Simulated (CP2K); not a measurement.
# GeSiNH5ClF (SMILES F[SiH](Cl)[NH][GeH3]) at GFN0-xTB

What is the energy change on altering one bond length of GeSiNH5ClF at GFN0-xTB? 

Program for the calculation: CP2K 2026.2.

## (1) Starting point

The species is GeSiNH5ClF (10 atoms), meant as a singlet with charge 0. SMILES: `F[SiH](Cl)[NH][GeH3]`. Geometry: a rough force-field guess. This is one conformer, not always the lowest.

Bond lengths: F1–Si2 1.655 Å, Si2–Cl3 2.104 Å, Si2–N4 1.854 Å, N4–Ge5 1.815 Å, Si2–H6 1.488 Å, N4–H7 1.040 Å, Ge5–H8 1.534 Å, Ge5–H9 1.544 Å, Ge5–H10 1.578 Å. Some angles: F1–Si2–Cl3 109.1°, F1–Si2–N4 107.7°, Cl3–Si2–N4 111.3°, Si2–N4–Ge5 107.3°, F1–Si2–H6 110.7°, Cl3–Si2–H6 109.4°, N4–Si2–H6 108.6°, Si2–N4–H7 104.7°, Ge5–N4–H7 110.6°, N4–Ge5–H8 112.8°.

## (2) Energy and forces at GFN0-xTB

run.py

```python
import numpy as np
from ase import Atoms
from ase.calculators.cp2k import CP2K

atoms = Atoms(['F', 'Si', 'Cl', 'N', 'Ge', 'H', 'H', 'H', 'H', 'H'],
              positions=[(-1.904900, 0.024700, -1.282300),
                         (-1.403300, -0.087500, 0.290800),
                         (-2.805900, -1.213100, 1.382000),
                         (0.262900, -0.900500, 0.294800),
                         (1.406500, 0.211400, -0.571400),
                         (-1.272200, 1.264100, 0.899900),
                         (0.516800, -0.975400, 1.300100),
                         (1.007100, 0.456500, -2.031700),
                         (2.815500, -0.413700, -0.487000),
                         (1.460700, 1.582400, 0.207700)])
atoms.set_cell([17.6, 14.8, 15.4])
atoms.center()
inp = """
&FORCE_EVAL
 METHOD Quickstep
 &DFT
  CHARGE 0
  MULTIPLICITY 1
  # Quickstep
  &QS
   METHOD XTB
   EPS_DEFAULT 1.0E-10
   &XTB
    GFN_TYPE 0
    CHECK_ATOMIC_CHARGES F
   &END XTB
  &END QS
  &POISSON
   PERIODIC NONE
   POISSON_SOLVER ANALYTIC
  &END POISSON
  # self-consistent field
  &SCF
   SCF_GUESS ATOMIC
   EPS_SCF 1.0E-07
   MAX_SCF 150
   ADDED_MOS 8
   &DIAGONALIZATION
    ALGORITHM STANDARD
   &END DIAGONALIZATION
   &MIXING
    METHOD DIRECT_P_MIXING
    ALPHA 0.4
   &END MIXING
   &SMEAR ON
    METHOD FERMI_DIRAC
    ELECTRONIC_TEMPERATURE [K] 300
   &END SMEAR
  &END SCF
  # extra output
  &PRINT
   &MOMENTS
    PERIODIC F
    REFERENCE COM
    MAX_MOMENT 1
   &END MOMENTS
   &MO ON
    ENERGIES T
    OCCUPATION_NUMBERS T
    NDIGITS 6
    &EACH
     QS_SCF 0
    &END EACH
    ADD_LAST NUMERIC
   &END MO
   &HIRSHFELD OFF
   &END HIRSHFELD
  &END PRINT
 &END DFT
 &SUBSYS
 &END SUBSYS
&END FORCE_EVAL
"""
cp2k = CP2K(command="cp2k.psmp -s", label="calc", inp=inp, basis_set=None, basis_set_file=None, potential_file=None, pseudo_potential=None, xc=None, cutoff=None, max_scf=None, charge=None, uks=False,
            force_eval_method=None, print_level="LOW", poisson_solver=None, stress_tensor=False)
atoms.calc = cp2k
print("E / eV:", round(atoms.get_potential_energy(), 6))
forces = atoms.get_forces()
print(np.array2string(forces, precision=5, suppress_small=True))
print("largest force / (eV/A): %.4f" % np.linalg.norm(forces, axis=1).max())
```

Launch:

```sh
OMP_NUM_THREADS=1 python run.py
```

Output:

```text
E / eV: -485.538806
[[ 0.2758  -0.0983   0.64   ]
 [-0.15486 -0.02757  0.5337 ]
 [ 0.7794   0.5124  -0.63705]
 [-1.05148  0.16278  0.68562]
 [ 0.95805  1.11961 -0.17842]
 [-0.11372 -0.77393 -0.43638]
 [-0.19947 -0.10566 -0.58572]
 [ 0.09497 -0.18288  0.66391]
 [-0.59847  0.2331  -0.08   ]
 [ 0.00977 -0.83956 -0.60566]]
largest force / (eV/A): 1.4843
```

calc.out, cut to the lines that bear on the results:

```text
CP2K| version string:                                       CP2K version 2026.2
[...]
 GLOBAL| Method name                                                        CP2K
[...]
 GLOBAL| Run type                                                   ENERGY_FORCE
[...]
 *** WARNING in qs_kind_types.F:2330 :: Information provided in the input ***
 *** file regarding BASIS for KIND <F> will be ignored!                   ***
 *** WARNING in qs_kind_types.F:2330 :: Information provided in the input ***
 *** file regarding BASIS for KIND <Si> will be ignored!                  ***
 *** WARNING in qs_kind_types.F:2330 :: Information provided in the input ***
 *** file regarding BASIS for KIND <Cl> will be ignored!                  ***
 *** WARNING in qs_kind_types.F:2330 :: Information provided in the input ***
 *** file regarding BASIS for KIND <N> will be ignored!                   ***
 *** WARNING in qs_kind_types.F:2330 :: Information provided in the input ***
 *** file regarding BASIS for KIND <Ge> will be ignored!                  ***
 *** WARNING in qs_kind_types.F:2330 :: Information provided in the input ***
 *** file regarding BASIS for KIND <H> will be ignored!                   ***
[...]
                             - Atoms:                                         10
[...]
                             - Spherical basis functions:                     45
[...]
 Number of electrons:                                                         32
[...]
  Fermi energy:                                                -0.26177360644544
[...]
 TB_DIPOLE| Moment [Debye]          0.18120877       2.50049327       0.37278916
 TB_DIPOLE| Derivative [a.u.]       0.00000000       0.00000000       0.00000000
[...]
 ENERGY| Total FORCE_EVAL ( QS ) energy [hartree]            -17.843223575700524
[...]
```

Wall time 1.4 s (1 thread of Arm Neoverse N1, shared host); peak memory 0.14 GiB.

## (3) The distorted shape

cp2k_ase.py

```python
import numpy as np
from ase import Atoms
from ase.calculators.cp2k import CP2K

atoms = Atoms(['F', 'Si', 'Cl', 'N', 'Ge', 'H', 'H', 'H', 'H', 'H'],
              positions=[(-1.063341, 0.700059, -1.937019),
                         (-0.561741, 0.587859, -0.363919),
                         (-2.805900, -1.213100, 1.382000),
                         (1.104459, -0.225141, -0.359919),
                         (2.248059, 0.886759, -1.226119),
                         (-0.430641, 1.939459, 0.245181),
                         (1.358359, -0.300041, 0.645381),
                         (1.848659, 1.131859, -2.686419),
                         (3.657059, 0.261659, -1.141719),
                         (2.302259, 2.257759, -0.447019)])
atoms.set_cell([18.5, 15.5, 16.1])
atoms.center()
template = """
&FORCE_EVAL
  METHOD QUICKSTEP
  &DFT
    CHARGE 0
    MULTIPLICITY 1
    &QS
      METHOD XTB
      EPS_DEFAULT 1.0E-10
      &XTB
        GFN_TYPE 0
        CHECK_ATOMIC_CHARGES F
      &END XTB
    &END QS
    ! isolated system
    &POISSON
      PERIODIC NONE
      POISSON_SOLVER ANALYTIC
    &END POISSON
    ! self-consistent field
    &SCF
      SCF_GUESS ATOMIC
      EPS_SCF 1.0E-07
      MAX_SCF 150
      ADDED_MOS 8
      &DIAGONALIZATION
        ALGORITHM STANDARD
      &END DIAGONALIZATION
      &MIXING
        METHOD DIRECT_P_MIXING
        ALPHA 0.4
      &END MIXING
      &SMEAR ON
        METHOD FERMI_DIRAC
        ELECTRONIC_TEMPERATURE [K] 300
      &END SMEAR
    &END SCF
    ! extra output
    &PRINT
      &MOMENTS
        PERIODIC F
        REFERENCE COM
        MAX_MOMENT 1
      &END MOMENTS
      &MO ON
        ENERGIES T
        OCCUPATION_NUMBERS T
        NDIGITS 6
        &EACH
          QS_SCF 0
        &END EACH
        ADD_LAST NUMERIC
      &END MO
      &HIRSHFELD OFF
      &END HIRSHFELD
    &END PRINT
  &END DFT
  ! atoms, cell and kinds
  &SUBSYS
  &END SUBSYS
&END FORCE_EVAL
"""
calc = CP2K(command="cp2k.psmp -s", label="job", inp=template, basis_set=None, basis_set_file=None, potential_file=None, pseudo_potential=None, xc=None, cutoff=None, max_scf=None, charge=None, uks=False,
            force_eval_method=None, print_level="LOW", poisson_solver=None, stress_tensor=False)
atoms.calc = calc
print("E / eV:", round(atoms.get_potential_energy(), 6))
forces = atoms.get_forces()
print(np.array2string(forces, precision=5, suppress_small=True))
print("largest force / (eV/A): %.4f" % np.linalg.norm(forces, axis=1).max())
```

Launch:

```sh
OMP_NUM_THREADS=1 python cp2k_ase.py
```

Output:

```text
E / eV: -483.985602
[[ 0.12687 -0.33524  1.13523]
 [ 1.43704  1.17553 -0.88275]
 [ 0.13942  0.09783 -0.10417]
 [-1.4452   0.09528  0.83559]
 [ 0.95019  1.12289 -0.17266]
 [-0.49336 -1.24316 -0.21832]
 [-0.19792 -0.11633 -0.57898]
 [ 0.08548 -0.18549  0.66171]
 [-0.60946  0.2286  -0.07206]
 [ 0.00693 -0.83992 -0.60358]]
largest force / (eV/A): 2.0558
```

job.out, cut to the lines that bear on the results:

```text
CP2K| version string:                                       CP2K version 2026.2
[...]
 GLOBAL| Method name                                                        CP2K
[...]
 GLOBAL| Run type                                                   ENERGY_FORCE
[...]
 *** WARNING in qs_kind_types.F:2330 :: Information provided in the input ***
 *** file regarding BASIS for KIND <F> will be ignored!                   ***
 *** WARNING in qs_kind_types.F:2330 :: Information provided in the input ***
 *** file regarding BASIS for KIND <Si> will be ignored!                  ***
 *** WARNING in qs_kind_types.F:2330 :: Information provided in the input ***
 *** file regarding BASIS for KIND <Cl> will be ignored!                  ***
 *** WARNING in qs_kind_types.F:2330 :: Information provided in the input ***
 *** file regarding BASIS for KIND <N> will be ignored!                   ***
 *** WARNING in qs_kind_types.F:2330 :: Information provided in the input ***
 *** file regarding BASIS for KIND <Ge> will be ignored!                  ***
 *** WARNING in qs_kind_types.F:2330 :: Information provided in the input ***
 *** file regarding BASIS for KIND <H> will be ignored!                   ***
[...]
                             - Atoms:                                         10
[...]
                             - Spherical basis functions:                     45
[...]
 Number of electrons:                                                         32
[...]
  Fermi energy:                                                -0.35379190103490
[...]
 TB_DIPOLE| Moment [Debye]          8.13170893       8.88922810      -5.78842933
 TB_DIPOLE| Derivative [a.u.]       0.00000000       0.00000000       0.00000000
[...]
 ENERGY| Total FORCE_EVAL ( QS ) energy [hartree]            -17.786144396126048
[...]
```

Wall time 1.4 s (1 thread of Arm Neoverse N1, shared host); peak memory 0.14 GiB.

## (4) What came out

Level: GFN0-xTB.

| quantity | value |
| --- | --- |
| first shape: total energy | -17.84322 Eh |
| first shape: dipole moment (from atomic charges alone) | 2.53 D |
| first shape: HOMO energy | -12.02 eV |
| first shape: LUMO energy | -6.25 eV |
| first shape: HOMO–LUMO gap | 5.77 eV |
| first shape: dispersion energy | -9.50 kJ/mol |
| distorted shape: total energy | -17.78614 Eh |
| distorted shape: dipole moment (from atomic charges alone) | 13.37 D |
| distorted shape: HOMO energy | -12.06 eV |
| distorted shape: LUMO energy | -8.75 eV |
| distorted shape: HOMO–LUMO gap | 3.31 eV |
| distorted shape: dispersion energy | -8.58 kJ/mol |
| energy change with the Si2–Cl3 bond stretched from 2.104 to 3.366 Å | 1.553 eV |

In words: One bond (distorted shape) is far stretched, which a spin-restricted single reference describes badly. With the Si2–Cl3 bond stretched from 2.104 to 3.366 Å the energy rises by 1.55 eV (150 kJ/mol). The first shape isn't relaxed at this level, so the change isn't measured from a minimum. A restricted reference can't describe the breaking bond well at this length. The dipole (first shape) comes from point charges on the atoms alone, without atomic dipoles, so it is partial. The dipole (distorted shape) comes from point charges on the atoms alone, without atomic dipoles, so it is partial.
